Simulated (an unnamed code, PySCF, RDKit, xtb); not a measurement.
# Solving In2SiH3F, step by step, part 2 of 2

Given the formula In2SiH3F and nothing else, which arrangement of the atoms is the most stable in the gas at 298.15 K, and what are its properties?

xtb, the unnamed code and PySCF; isolated molecules. Earlier steps stand in the parts before.

### 9 Thermal terms of the finalists

At 298.15 K and 1 atm, ideal gas, rigid rotor and harmonic oscillator:

| label | SMILES | spin | point group | lowest mode (cm⁻¹) | zero-point (kcal/mol) | G − E (kcal/mol) |
| --- | --- | --- | --- | --- | --- | --- |
| c558c | [SiH3][In][F][In] ‡ | singlet | Cs | 55 | 15.6 | -6.7 |
| c558a | [SiH3][In]1[F][In]1 ‡ | singlet | Cs | 44 | 15.8 | -7.7 |

‡ marks the bonded skeleton alone, with all bonds drawn single: no Lewis structure was assigned that passes a check against the bond lengths.

### 10 The final energy

Single points at CCSD(T)/def2-SVP + MP2/def2-TZVPP - MP2/def2-SVP on the refined geometries decide the order.

c558c, CCSD(T)/def2-SVP:

input.yaml

```yaml
crystal:
  periodic: [false, false, false]
  atoms:
    - {symbol: F, position_ang: [0.528175, 0.495030, 3.491703]}
    - {symbol: In, position_ang: [-1.117609, 1.983648, 3.180722]}
    - {symbol: In, position_ang: [1.896919, -0.667450, 2.298346]}
    - {symbol: Si, position_ang: [-0.062718, 1.169232, 0.612279]}
    - {symbol: H, position_ang: [1.440081, 1.333621, 0.911900]}
    - {symbol: H, position_ang: [-0.059529, 1.243201, -0.898059]}
    - {symbol: H, position_ang: [-0.070645, -0.357011, 0.825945]}
basis:
  gaussian:
    orbitals: def2-SVP
correlation:
  method: ccsd_t
  frozen_orbitals: {Si: 5, H: 0, F: 1, In: 4}
```

Command:

```bash
$ dft run input.yaml --threads 1 --pin off --max-ram 2610MiB --events-out events.jsonl --progress --plain --runs-dir runs
```

Output (excerpt; [...] marks lines left out):

```text
Warning: RAYON_NUM_THREADS=1 ignored (pool sized by the plan → 1); use --threads N
Functional definition: HF
  name "HF"
[...]
1127 factors; integrals over basis functions are off by at most 1.2e-3 eV
[...]
mean field -20910.04060916 eV, -768.4298190521 hartree, gradient 2.9e-6 eV, S^2 0.000000; 1 other end points of the search recorded, 0 dependent functions left out
14 core orbitals not correlated: weight in the atoms' cores, before any rotation towards them, 1.000 or more for the frozen orbitals, at most 0.000 for the correlated occupied ones
reference -20910.04060916 eV, -768.4298190521 hartree; 20, 20 occupied and 65, 65 virtual orbitals, 1127 factors
second order -11.92040627 eV of doubles, -0.00000000 eV of singles
cycle   1  -12.64244339 eV  change   -7.2e-1 eV  update   1.2e-1
[...]
cycle   9  -13.24326163 eV  change   -3.8e-5 eV  update   3.9e-5
perturbative correction -0.37198770 eV, -0.0136702957 hartree
Total energy: -20923.65585849 eV, -768.9301702362 hartree
```

Wall time 45 s (1 thread of Intel Xeon at 2.50GHz (Skylake/Cascade Lake), shared host); peak memory 0.45 GiB.

### 11 c558c at MP2/def2-TZVPP

input.yaml, as its differences from that of step 10:

```diff
@@ -11,6 +11,4 @@
 basis:
-  gaussian:
-    orbitals: def2-SVP
-correlation:
-  method: ccsd_t
-  frozen_orbitals: {Si: 5, H: 0, F: 1, In: 4}
+  gaussian: {orbitals: def2-TZVPP}
+magnetization: {spin_polarized: false}
+correlation: {method: mp2, frozen_orbitals: {Si: 5, H: 0, F: 1, In: 4}}
```

Command:

```bash
$ dft run input.yaml --threads 1 --pin off --max-ram 2610MiB --events-out events.jsonl --progress --plain --runs-dir runs
```

Output:

```text
Warning: RAYON_NUM_THREADS=1 ignored (pool sized by the plan → 1); use --threads N
[... 2 set-up lines as earlier in the session ...]
  exchange = exact_x
  correlation = 0
1651 factors; integrals over basis functions are off by at most 1.1e-3 eV
mean field evaluation 1: about -20913.2571 eV, gradient 3.6e1 eV
mean field evaluation 2: about -20913.3519 eV, gradient 3.6e1 eV
mean field evaluation 4: about -20916.3504 eV, gradient 3.2e0 eV
mean field evaluation 8: about -20916.4404 eV, gradient 3.9e-1 eV
mean field evaluation 16: about -20916.4415 eV, gradient 2.4e-6 eV
mean field -20916.44145697 eV, -768.6650458703 hartree, gradient 2.4e-6 eV, S^2 0.000000; 0 other end points of the search recorded, 0 dependent functions left out
14 core orbitals not correlated: weight in the atoms' cores, before any rotation towards them, 1.000 or more for the frozen orbitals, at most 0.000 for the correlated occupied ones
reference -20916.44145697 eV, -768.6650458703 hartree; 20, 20 occupied and 181, 181 virtual orbitals, 1651 factors
second order -25.56313300 eV of doubles, -0.00000000 eV of singles
Total energy: -20942.00458997 eV, -769.6044736808 hartree
```

Wall time 35 s (1 thread of Intel Xeon at 2.50GHz (Skylake/Cascade Lake), shared host); peak memory 0.56 GiB.

### 12 c558a at CCSD(T)/def2-SVP

input.yaml

```yaml
crystal:
  periodic: [false, false, false]
  atoms:
    - {symbol: F, position_ang: [-1.256873, 2.002014, -1.768271]}
    - {symbol: In, position_ang: [-0.251606, 1.092426, 0.026447]}
    - {symbol: In, position_ang: [0.649866, 2.845452, -2.351333]}
    - {symbol: Si, position_ang: [-2.530218, -0.036372, 0.914649]}
    - {symbol: H, position_ang: [-3.105269, -0.987563, -0.096061]}
    - {symbol: H, position_ang: [-2.359270, -0.816225, 2.186715]}
    - {symbol: H, position_ang: [-3.587597, 0.996151, 1.184563]}
basis:
  gaussian: {orbitals: def2-SVP}
correlation: {method: ccsd_t, frozen_orbitals: {Si: 5, H: 0, F: 1, In: 4}}
```

Command:

```bash
$ dft run input.yaml --threads 1 --pin off --max-ram 2610MiB --events-out events.jsonl --progress --plain --runs-dir runs
```

Output (excerpt; [...] marks lines left out):

```text
Warning: RAYON_NUM_THREADS=1 ignored (pool sized by the plan → 1); use --threads N
[... 2 set-up lines as earlier in the session ...]
[...]
1127 factors; integrals over basis functions are off by at most 1.1e-3 eV
[...]
mean field -20909.90924376 eV, -768.4249914627 hartree, gradient 2.4e-6 eV, S^2 0.000000; 1 other end points of the search recorded, 0 dependent functions left out
14 core orbitals not correlated: weight in the atoms' cores, before any rotation towards them, 1.000 or more for the frozen orbitals, at most 0.000 for the correlated occupied ones
reference -20909.90924376 eV, -768.4249914627 hartree; 20, 20 occupied and 65, 65 virtual orbitals, 1127 factors
second order -11.87674048 eV of doubles, -0.00000000 eV of singles
cycle   1  -12.54230442 eV  change   -6.7e-1 eV  update   1.3e-1
[...]
cycle  10  -13.15391020 eV  change   -2.1e-5 eV  update   2.0e-5
perturbative correction -0.37744309 eV, -0.0138707777 hartree
Total energy: -20923.44059705 eV, -768.9222595242 hartree
```

Wall time 45 s (1 thread of Intel Xeon at 2.50GHz (Skylake/Cascade Lake), shared host); peak memory 0.45 GiB.

### 13 The ranking

Energies in kcal/mol from c558c; G adds the thermal terms to the CCSD(T)/def2-SVP + MP2/def2-TZVPP - MP2/def2-SVP energy.

| label | SMILES | spin | r2SCAN-D4/def2-SVP, relaxed | HF/def2-SVP | MP2/def2-SVP | CCSD(T)/def2-SVP + MP2/def2-TZVPP - MP2/def2-SVP | G | share at equilibrium | T1 |
| --- | --- | --- | --- | --- | --- | --- | --- | --- | --- |
| c558c | [SiH3][In][F][In] ‡ | singlet | 0.0 | 0.0 | 0.0 | 0.0 | 0.0 | 100.0 % | 0.012 |
| c558a | [SiH3][In]1[F][In]1 ‡ | singlet | 4.6 | 3.0 | 4.0 | 5.7 | 4.8 | < 0.1 % | 0.014 |

‡ marks the bonded skeleton alone, with all bonds drawn single: no Lewis structure was assigned that passes a check against the bond lengths.

Lowest found: c558c, `[SiH3][In][F][In]` ‡, a singlet of point group Cs. Bond lengths: F1–In2 2.241 Å, F1–In3 2.156 Å, In2–Si4 2.894 Å, Si4–H5 1.541 Å, Si4–H6 1.512 Å, Si4–H7 1.541 Å. Angles: F1–In2–Si4 70.6°, In2–F1–In3 138.4°, In2–Si4–H5 98.8°, In2–Si4–H6 150.9°, In2–Si4–H7 98.8°, H5–Si4–H6 100.8°, H5–Si4–H7 94.8°, H6–Si4–H7 100.8°.

```xyz
7

F     0.5282    0.4950    3.4917
In   -1.1176    1.9836    3.1807
In    1.8969   -0.6674    2.2983
Si   -0.0627    1.1692    0.6123
H     1.4401    1.3336    0.9119
H    -0.0595    1.2432   -0.8981
H    -0.0706   -0.3570    0.8259
```

‡ marks the bonded skeleton alone, with all bonds drawn single: no Lewis structure was assigned that passes a check against the bond lengths.

### 14 Density, orbitals and dipole (PBE0/def2-TZVPD)

input.yaml

```yaml
crystal:
  periodic: [false, false, false]
  atoms:
    - {symbol: F, position_ang: [0.528175, 0.495030, 3.491703]}
    - {symbol: In, position_ang: [-1.117609, 1.983648, 3.180722]}
    - {symbol: In, position_ang: [1.896919, -0.667450, 2.298346]}
    - {symbol: Si, position_ang: [-0.062718, 1.169232, 0.612279]}
    - {symbol: H, position_ang: [1.440081, 1.333621, 0.911900]}
    - {symbol: H, position_ang: [-0.059529, 1.243201, -0.898059]}
    - {symbol: H, position_ang: [-0.070645, -0.357011, 0.825945]}
basis:
  gaussian:
    orbitals: def2-TZVPD
hamiltonian:
  xc: pbe0
output:
  forces: true
  orbitals: {seedname: orbitals}
```

Command:

```bash
$ dft run input.yaml --threads 1 --pin off --max-ram 2610MiB --events-out events.jsonl --progress --plain --runs-dir runs
```

Output (excerpt; [...] marks lines left out):

```text
Warning: RAYON_NUM_THREADS=1 ignored (pool sized by the plan → 1); use --threads N
Functional definition: PBE0
  name "PBE0"
[...]
1672 factors; their error is unknown
[...]
mean field -20988.80768420 eV, -771.3244556697 hartree, gradient 1.9e-5 eV, S^2 0.000000; 0 other end points of the search recorded, 0 dependent functions left out
[...]
reference -20988.80772621 eV, -771.3244572132 hartree; 34, 34 occupied and 188, 188 virtual orbitals, 1672 factors
Total energy: -20988.80772621 eV, -771.3244572132 hartree
Atom 0 at     0.528175     0.495030     3.491703 Å, force     0.044999    -0.045715     0.109821 eV/Å
Atom 1 at    -1.117609     1.983648     3.180722 Å, force    -0.063400     0.061949    -0.109182 eV/Å
Atom 2 at     1.896919    -0.667450     2.298346 Å, force     0.023590    -0.017302    -0.075711 eV/Å
Atom 3 at    -0.062718     1.169232     0.612279 Å, force     0.072797    -0.065288     0.007995 eV/Å
Atom 4 at     1.440081     1.333621     0.911900 Å, force    -0.073956    -0.004326    -0.030994 eV/Å
Atom 5 at    -0.059529     1.243201    -0.898059 Å, force    -0.001301    -0.005113     0.124738 eV/Å
Atom 6 at    -0.070645    -0.357011     0.825945 Å, force    -0.002730     0.075795    -0.026666 eV/Å
Dipole moment:     0.179114    -0.167308     0.145788 e Å
```

Run time: 44 s. Hardware: 1 thread of Intel Xeon at 2.50GHz (Skylake/Cascade Lake), shared host; peak memory 0.71 GiB.

### 15 Frequencies after a tight-binding relaxation (GFN2-xTB)

start.xyz

```xyz
7
c558c
F      0.528175     0.495030     3.491703
In    -1.117609     1.983648     3.180722
In     1.896919    -0.667450     2.298346
Si    -0.062718     1.169232     0.612279
H      1.440081     1.333621     0.911900
H     -0.059529     1.243201    -0.898059
H     -0.070645    -0.357011     0.825945
```

Command:

```bash
$ xtb start.xyz --gfn 2 --ohess tight
```

Output (excerpt; [...] marks lines left out):

```text
* xtb version 6.7.1
[...]
          :  # basis functions                  37          :
[...]
          :  # electrons                        20          :
[...]
          :  Hamiltonian                  GFN2-xTB          :
[...]
          :  net charge                          0          :
          :  unpaired electrons                  0          :
[...]
   *** convergence criteria satisfied after 12 iterations ***
[...]
   *** GEOMETRY OPTIMIZATION CONVERGED AFTER 9 ITERATIONS ***
[...]
   *** convergence criteria satisfied after 3 iterations ***
[...]
         ::                     SUMMARY                     ::
         :::::::::::::::::::::::::::::::::::::::::::::::::::::
         :: total energy             -10.565478387865 Eh    ::
         :: gradient norm              0.000192703524 Eh/a0 ::
         :: HOMO-LUMO gap              3.079385109306 eV    ::
         ::.................................................::
         :: SCC energy               -10.579982312383 Eh    ::
         :: -> isotropic ES            0.045716485192 Eh    ::
         :: -> anisotropic ES         -0.000521908450 Eh    ::
         :: -> anisotropic XC         -0.000123621728 Eh    ::
         :: -> dispersion             -0.007625350826 Eh    ::
         :: repulsion energy           0.014503924518 Eh    ::
         :: add. restraining           0.000000000000 Eh    ::
         :: total charge               0.000000000000 e     ::
         :::::::::::::::::::::::::::::::::::::::::::::::::::::
[...]
        10        2.0000           -0.2937399              -7.9931 (HOMO)
        11                         -0.1805746              -4.9137 (LUMO)
[...]
     #   Z          covCN         q      C6AA      α(0)
     1   9 F        1.035    -0.476    14.510     4.501
     2  49 In       1.203     0.289   488.996    56.704
     3  49 In       0.779     0.415   517.856    59.724
     4  14 Si       3.547     0.350   102.967    19.551
     5   1 H        0.864    -0.211    11.781     5.376
     6   1 H        0.908    -0.155     7.959     4.413
     7   1 H        0.864    -0.211    11.776     5.375
[...]
          | TOTAL ENERGY              -10.565478387865 Eh   |
          | TOTAL ENTHALPY            -10.535840501472 Eh   |
          | TOTAL FREE ENERGY         -10.581448168518 Eh   |
          | GRADIENT NORM               0.000192699993 Eh/α |
[...]
```

### 16 Electronic excitations (TD-CAM-B3LYP/def2-SVPD)

An in-house driver calls PySCF's response routines at TD-CAM-B3LYP/def2-SVPD; it has no typed input.

Output:

```text
coarse grid: 35304 points
cycle   1  E = -769.8547383211  dE = -4.164e+01  |g| = 2.381e+00  |ddm| = 1.892e+01
cycle   2  E = -768.1501539520  dE =  1.705e+00  |g| = 3.905e+00  |ddm| = 1.054e+01
cycle   3  E = -771.0603931515  dE = -2.910e+00  |g| = 1.051e+00  |ddm| = 4.890e+00
cycle   4  E = -771.2301182920  dE = -1.697e-01  |g| = 3.904e-01  |ddm| = 1.121e+00
cycle   5  E = -771.2530877043  dE = -2.297e-02  |g| = 5.987e-02  |ddm| = 2.630e-01
cycle   6  E = -771.2543633599  dE = -1.276e-03  |g| = 1.399e-02  |ddm| = 1.268e-01
cycle   7  E = -771.2544133407  dE = -4.998e-05  |g| = 3.170e-03  |ddm| = 2.577e-02
cycle   8  E = -771.2544164053  dE = -3.065e-06  |g| = 8.551e-04  |ddm| = 6.537e-03
final grid: 67736 points
cycle   9  E = -771.2544231185  dE = -1.389e-07  |g| = 1.093e-03  |ddm| = 3.693e-03
cycle  10  E = -771.2544229100  dE =  2.086e-07  |g| = 1.614e-03  |ddm| = 1.823e-03
cycle  11  E = -771.2544233401  dE = -4.301e-07  |g| = 7.981e-05  |ddm| = 9.526e-04
cycle  12  E = -771.2544233424  dE = -2.337e-09  |g| = 1.214e-05  |ddm| = 1.606e-04
cycle  13  E = -771.2544233425  dE = -1.312e-10  |g| = 2.507e-06  |ddm| = 4.958e-05
converged SCF energy = -771.2544233425

Static polarisability (au): isotropic 130.481, principal 94.186 133.368 163.890

Singlet excitations
state   eV       nm        f      main configurations
  1   2.8339    437.5   0.01533   H->L 0.72, H->L+1 0.26
  2   3.4236    362.1   0.00003   H->L+1 0.72, H->L 0.26
  3   3.5929    345.1   0.01075   H->L+2 0.88
  4   4.3962    282.0   0.27349   H->L+3 0.72, H->L+4 0.12, H->L+2 0.09
  5   4.8624    255.0   0.13459   H->L+4 0.52, H->L+6 0.31, H->L+3 0.08
  6   5.1010    243.1   0.05374   H->L+5 0.32, H->L+6 0.29, H->L+4 0.22
  7   5.1984    238.5   0.50217   H->L+5 0.53, H->L+6 0.32
  8   5.5242    224.4   0.12773   H-1->L 0.86, H-1->L+1 0.09

Triplet excitations (Tamm-Dancoff, eV): 2.1867 3.0565 3.1167
```

The roots found:

| excited state | energy (eV) | strength |
| --- | --- | --- |
| 1 | 2.834 | 0.0153 |
| 2 | 3.424 | 0.0000 |
| 3 | 3.593 | 0.0107 |
| 4 | 4.396 | 0.2735 |
| 5 | 4.862 | 0.1346 |
| 6 | 5.101 | 0.0537 |
| 7 | 5.198 | 0.5022 |
| 8 | 5.524 | 0.1277 |

### 17 The cation at the same geometry (PBE0/def2-TZVPD)

input.yaml, as its differences from that of step 14:

```diff
@@ -13,6 +13,7 @@
     orbitals: def2-TZVPD
+magnetization:
+  spin_polarized: true
+  initial_magnetization: 1
 hamiltonian:
-  xc: pbe0
-output:
-  forces: true
-  orbitals: {seedname: orbitals}
+  xc: {name: PBE0}
+total_charge: 1
```

Command:

```bash
$ dft run input.yaml --threads 1 --pin off --max-ram 2610MiB --events-out events.jsonl --progress --plain --runs-dir runs
```

Output:

```text
Warning: RAYON_NUM_THREADS=1 ignored (pool sized by the plan → 1); use --threads N
[... 2 set-up lines as earlier in the session ...]
  parameter a = 0.25
  parameter kappa = 0.804
  parameter beta = 0.06672455060314922
  exchange = (1 - a)*pbe_x(kappa = kappa, mu = beta*pi^2/3) + a*exact_x
  correlation = pbe_c(beta = beta)
1672 factors; their error is unknown
mean field evaluation 1: about -20967.4583 eV, gradient 6.3e1 eV
mean field evaluation 2: about -20707.5938 eV, gradient 1.8e2 eV
mean field evaluation 4: about -20979.2324 eV, gradient 2.2e1 eV
mean field evaluation 8: about -20981.6783 eV, gradient 1.2e-1 eV
mean field evaluation 16: about -20981.7804 eV, gradient 2.1e-3 eV
mean field -20981.78042155 eV, -771.0662085305 hartree, gradient 3.5e-5 eV, S^2 0.761581; 0 other end points of the search recorded, 0 dependent functions left out
reference -20981.78045801 eV, -771.0662098703 hartree; 34, 33 occupied and 188, 189 virtual orbitals, 1672 factors
Total energy: -20981.78045801 eV, -771.0662098703 hartree
```

It took 69 s on 1 thread of Intel Xeon at 2.50GHz (Skylake/Cascade Lake), shared host; peak memory 0.59 GiB.

Difference from the parent: 7.03 eV.

### 18 The anion at the same geometry (PBE0/def2-TZVPD)

input.yaml, as its differences from that of step 17:

```diff
@@ -13,2 +13,3 @@
     orbitals: def2-TZVPD
+total_charge: -1
 magnetization:
@@ -17,3 +18,4 @@
 hamiltonian:
-  xc: {name: PBE0}
-total_charge: 1
+  xc: pbe0
+scf:
+  lower_state_search: off
```

Command:

```bash
$ dft run input.yaml --threads 1 --pin off --max-ram 2610MiB --events-out events.jsonl --progress --plain --runs-dir runs
```

Output (excerpt; [...] marks lines left out):

```text
Warning: RAYON_NUM_THREADS=1 ignored (pool sized by the plan → 1); use --threads N
[... 2 set-up lines as earlier in the session ...]
[...]
1672 factors; their error is unknown
[...]
mean field -20989.21654876 eV, -771.3394811650 hartree, gradient 3.0e-6 eV, S^2 0.753551; 0 other end points of the search recorded, 0 dependent functions left out
reference -20989.21658732 eV, -771.3394825820 hartree; 35, 34 occupied and 187, 188 virtual orbitals, 1672 factors
Total energy: -20989.21658732 eV, -771.3394825820 hartree
Checks for a lower state left out: stability, starts, cluster_reference, orbital_swaps, neighbouring_geometries, increment
```

Wall time 45 s (1 thread of Intel Xeon at 2.50GHz (Skylake/Cascade Lake), shared host); peak memory 0.52 GiB.

Parent less the species with the added electron: 0.41 eV.

### 19 The triplet at the same geometry (PBE0/def2-TZVPD)

input.yaml, as its differences from that of step 18:

```diff
@@ -13,9 +13,6 @@
     orbitals: def2-TZVPD
-total_charge: -1
 magnetization:
   spin_polarized: true
-  initial_magnetization: 1
+  initial_magnetization: 2
 hamiltonian:
   xc: pbe0
-scf:
-  lower_state_search: off
```

Command:

```bash
$ dft run input.yaml --threads 1 --pin off --max-ram 2610MiB --events-out events.jsonl --progress --plain --runs-dir runs
```

Output (excerpt; [...] marks lines left out):

```text
Warning: RAYON_NUM_THREADS=1 ignored (pool sized by the plan → 1); use --threads N
[... 7 set-up lines as earlier in the session ...]
1672 factors; their error is unknown
mean field evaluation 1: about -20981.7834 eV, gradient 3.2e1 eV
mean field evaluation 2: about -20963.3287 eV, gradient 8.1e1 eV
mean field evaluation 4: about -20986.2560 eV, gradient 6.8e0 eV
mean field evaluation 8: about -20986.5401 eV, gradient 1.4e-1 eV
mean field evaluation 16: about -20986.6436 eV, gradient 1.6e-3 eV
mean field evaluation 32: about -20985.8840 eV, gradient 4.8e0 eV
mean field -20986.64356281 eV, -771.2449256753 hartree, gradient 1.3e-5 eV, S^2 2.010339; 6 other end points of the search recorded, 0 dependent functions left out
reference -20986.64360752 eV, -771.2449273184 hartree; 35, 33 occupied and 187, 189 virtual orbitals, 1672 factors
Total energy: -20986.64360752 eV, -771.2449273184 hartree
```

Wall time 2.2 min (1 thread of Intel Xeon at 2.50GHz (Skylake/Cascade Lake), shared host); peak memory 0.64 GiB.

It lies 2.16 eV above the singlet.

### 20 Results

The summary covers parts 1 to 2.

| quantity | value |
| --- | --- |
| lowest structure found | [SiH3][In][F][In] ‡, singlet, Cs |
| next finalist | [SiH3][In]1[F][In]1 ‡, singlet, 4.8 kcal/mol higher in G |
| share at equilibrium, among the finalists | 100.0 % |
| funnel | 91 starts, 55 minima at GFN2-xTB, 11 screening runs, 2 rescued, 3 relaxed, 2 ranked |
| harmonic wavenumbers, lowest and highest (r2SCAN-D4/def2-SVP) | 55 and 2119 cm⁻¹ |
| rotational constants, same geometry | 0.1038, 0.01729, 0.01489 cm⁻¹ |
| dipole moment (PBE0/def2-TZVPD) | 1.37 D |
| HOMO energy (PBE0/def2-TZVPD) | -5.39 eV |
| LUMO energy (PBE0/def2-TZVPD) | -1.70 eV |
| HOMO–LUMO gap (PBE0/def2-TZVPD) | 3.70 eV |
| lowest excitation (TD-CAM-B3LYP/def2-SVPD) | 2.83 eV (f = 0.015) |
| strongest of the states computed, same level | 5.20 eV (f = 0.502) |
| lowest triplet excitation, same level, Tamm-Dancoff | 2.19 eV |
| vertical ionisation energy | 7.03 eV |
| vertical electron affinity | 0.41 eV |
| vertical triplet less singlet | +2.16 eV |

`[SiH3][In][F][In]` ‡ comes out lowest. Among the finalists first place is clear (4.8 kcal/mol); structures outside the list aren't covered. r2SCAN-D4/def2-SVP, relaxed, HF/def2-SVP and MP2/def2-SVP already put its bonding pattern lowest among the structures in one piece. Spin-orbit coupling, which matters for elements this heavy, is left out. 3 minima inside the window were never screened. The search is not exhaustive (a finite list of starts, one conformer a finalist), so a lower isomer can't be ruled out. Patterns outside the rules of the enumeration were met only by chance. The lowest isomer need not be the one that is made and kept in a bottle, which depends on barriers.

‡ marks the bonded skeleton alone, with all bonds drawn single: no Lewis structure was assigned that passes a check against the bond lengths.
